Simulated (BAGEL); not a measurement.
**HF/STO-3G (density fitting with cc-pvqz-jkfit) run of GeCl4 (germanium tetrachloride)**

Aim: the energy change on altering one bond length of GeCl4 (germanium tetrachloride) at HF/STO-3G (density fitting with cc-pvqz-jkfit), from 2 runs. 

Program for the calculation: BAGEL 1.2.2.

6 further runs of the same task are left out: 3 that didn't finish, 3 set aside as unsound or not needed. Runs told in other sessions of the task aren't counted.

### Step 1. The structure to begin with

GeCl4 has 5 atoms, charge 0, and is taken as a singlet. As SMILES, `[Cl][Ge]([Cl])([Cl])[Cl]`. The shape is that of a PBE0-D4/def2-TZVP optimisation.

Bond lengths: Cl1–Ge2 2.116 Å, Ge2–Cl3 2.116 Å, Ge2–Cl4 2.116 Å, Ge2–Cl5 2.116 Å. Angles: Cl1–Ge2–Cl3 109.5°, Cl1–Ge2–Cl4 109.5°, Cl1–Ge2–Cl5 109.5°, Cl3–Ge2–Cl4 109.5°, Cl3–Ge2–Cl5 109.5°, Cl4–Ge2–Cl5 109.5°.

### Step 2. The energy at HF/STO-3G (density fitting with cc-pvqz-jkfit)

File input.json:

```json
{ "bagel": [

{
  "title": "molecule",
  "basis": "sto-3g",
  "df_basis": "cc-pvqz-jkfit",
  "angstrom": true,
  "geometry": [
    { "atom": "Cl", "xyz": [   -0.989190,   -0.081580,    1.868640 ] },
    { "atom": "Ge", "xyz": [    0.000090,   -0.000040,    0.000100 ] },
    { "atom": "Cl", "xyz": [    1.631480,   -1.347370,    0.005960 ] },
    { "atom": "Cl", "xyz": [   -1.351400,   -0.535660,   -1.537220 ] },
    { "atom": "Cl", "xyz": [    0.709020,    1.964660,   -0.337480 ] }
  ]
},
{
  "title": "hf"
},
{
  "title": "print",
  "file": "orbitals.molden",
  "orbitals": true
}

]}
```

Started as:

```bash
$ BAGEL_NUM_THREADS=1 BAGEL input.json > input.out
```

What it wrote:

```text
* using 1 threads per process

  ===============================================================
  ===============================================================

  *** Geometry ***

  { "atom" : "Cl", "xyz" : [     -1.869298,     -0.154164,      3.531218 ] },
  { "atom" : "Ge", "xyz" : [      0.000170,     -0.000076,      0.000189 ] },
  { "atom" : "Cl", "xyz" : [      3.083050,     -2.546160,      0.011263 ] },
  { "atom" : "Cl", "xyz" : [     -2.553776,     -1.012251,     -2.904925 ] },
  { "atom" : "Cl", "xyz" : [      1.339854,      3.712669,     -0.637745 ] },

  Number of auxiliary basis functions:      810

  Since a DF basis is specified, we compute 2- and 3-index integrals:
    o Being stored without compression. Storage requirement is 0.019 GB

  Number of basis functions:       54
  Number of electrons      :      100

    * METHOD: MOLECULE                             0.64

  *** RHF ***

  === Nuclear Repulsion ===
   809.8010382170

      * DIIS with orbital gradients will be used.

  === RHF iteration (sto-3g) ===
      0      -3870.16480438          0.00850471           0.22
      1      -3870.28791940          0.00144870           0.22
      2      -3870.29130146          0.00030251           0.22
      3      -3870.29158775          0.00003139           0.23
      4      -3870.29158990          0.00000344           0.22
      5      -3870.29158992          0.00000052           0.23
      6      -3870.29158992          0.00000007           0.23
      7      -3870.29158992          0.00000001           0.23
    * SCF iteration converged.

    * Permanent dipole moment:
           (   -0.000397,     0.000181,    -0.000439) a.u.

    * METHOD: HF                                   2.12

    * METHOD: PRINT                                0.01

  ===============================================================
```

It took 2.9 s on 1 thread of Arm Neoverse V1, shared host; peak memory 0.15 GiB.

### Step 3. The distorted shape, same level

File input.json:

```json
{ "bagel" : [

{
  "title" : "molecule",
  "basis" : "sto-3g",
  "df_basis" : "cc-pvqz-jkfit",
  "angstrom" : true,
  "geometry" : [
    { "atom" : "Cl", "xyz" : [   -1.804919,    0.592113,    1.865710 ] },
    { "atom" : "Ge", "xyz" : [   -0.815639,    0.673653,   -0.002830 ] },
    { "atom" : "Cl", "xyz" : [    1.631480,   -1.347370,    0.005960 ] },
    { "atom" : "Cl", "xyz" : [   -2.167129,    0.138033,   -1.540150 ] },
    { "atom" : "Cl", "xyz" : [   -0.106709,    2.638353,   -0.340410 ] }
  ]
},
{ "title" : "hf" },
{ "title" : "print", "file" : "orbitals.molden", "orbitals" : true }

]}
```

Started as:

```bash
$ BAGEL_NUM_THREADS=1 BAGEL input.json > input.out
```

What it wrote:

```text
* using 1 threads per process

  ===============================================================
  ===============================================================

  *** Geometry ***

  { "atom" : "Cl", "xyz" : [     -3.410803,      1.118931,      3.525681 ] },
  { "atom" : "Ge", "xyz" : [     -1.541334,      1.273020,     -0.005348 ] },
  { "atom" : "Cl", "xyz" : [      3.083050,     -2.546160,      0.011263 ] },
  { "atom" : "Cl", "xyz" : [     -4.095280,      0.260845,     -2.910462 ] },
  { "atom" : "Cl", "xyz" : [     -0.201651,      4.985765,     -0.643282 ] },

  Number of auxiliary basis functions:      810

  Since a DF basis is specified, we compute 2- and 3-index integrals:
    o Being stored without compression. Storage requirement is 0.019 GB

  Number of basis functions:       54
  Number of electrons      :      100

    * METHOD: MOLECULE                             0.64

  *** RHF ***

  === Nuclear Repulsion ===
   736.8437139308

      * DIIS with orbital gradients will be used.

  === RHF iteration (sto-3g) ===
      0      -3869.91301030          0.00960159           0.24
      1      -3870.09223875          0.00512700           0.22
      2      -3870.13295203          0.00051075           0.22
      3      -3870.13353449          0.00013872           0.22
      4      -3870.13357907          0.00002937           0.22
      5      -3870.13358108          0.00000338           0.21
      6      -3870.13358112          0.00000069           0.21
      7      -3870.13358112          0.00000019           0.22
      8      -3870.13358112          0.00000003           0.22
      9      -3870.13358112          0.00000001           0.22
    * SCF iteration converged.

    * Permanent dipole moment:
           (    0.807902,    -0.667359,     0.002563) a.u.

    * METHOD: HF                                   2.52

    * METHOD: PRINT                                0.01

  ===============================================================
```

Run time: 3.3 s. Hardware: 1 thread of Arm Neoverse V1, shared host; peak memory 0.15 GiB.

### Step 4. What came out

Level: HF/STO-3G (density fitting with cc-pvqz-jkfit).

| quantity | value |
| --- | --- |
| first shape: total energy | -3870.29159 Eh |
| first shape: dipole moment | 0.00 D |
| first shape: HOMO energy | -11.90 eV |
| first shape: LUMO energy | 4.49 eV |
| first shape: HOMO–LUMO gap | 16.39 eV |
| distorted shape: total energy | -3870.13358 Eh |
| distorted shape: dipole moment | 2.66 D |
| distorted shape: HOMO energy | -8.76 eV |
| distorted shape: LUMO energy | -0.62 eV |
| distorted shape: HOMO–LUMO gap | 8.14 eV |
| energy change with the Ge2–Cl3 bond stretched from 2.116 to 3.174 Å | 4.300 eV |

In words: With the Ge2–Cl3 bond stretched from 2.116 to 3.174 Å the energy rises by 4.30 eV (415 kJ/mol). The first shape isn't relaxed at this level, so the change isn't measured from a minimum. A restricted reference can't describe the breaking bond well at this length. The minimal basis adds a large error of its own.
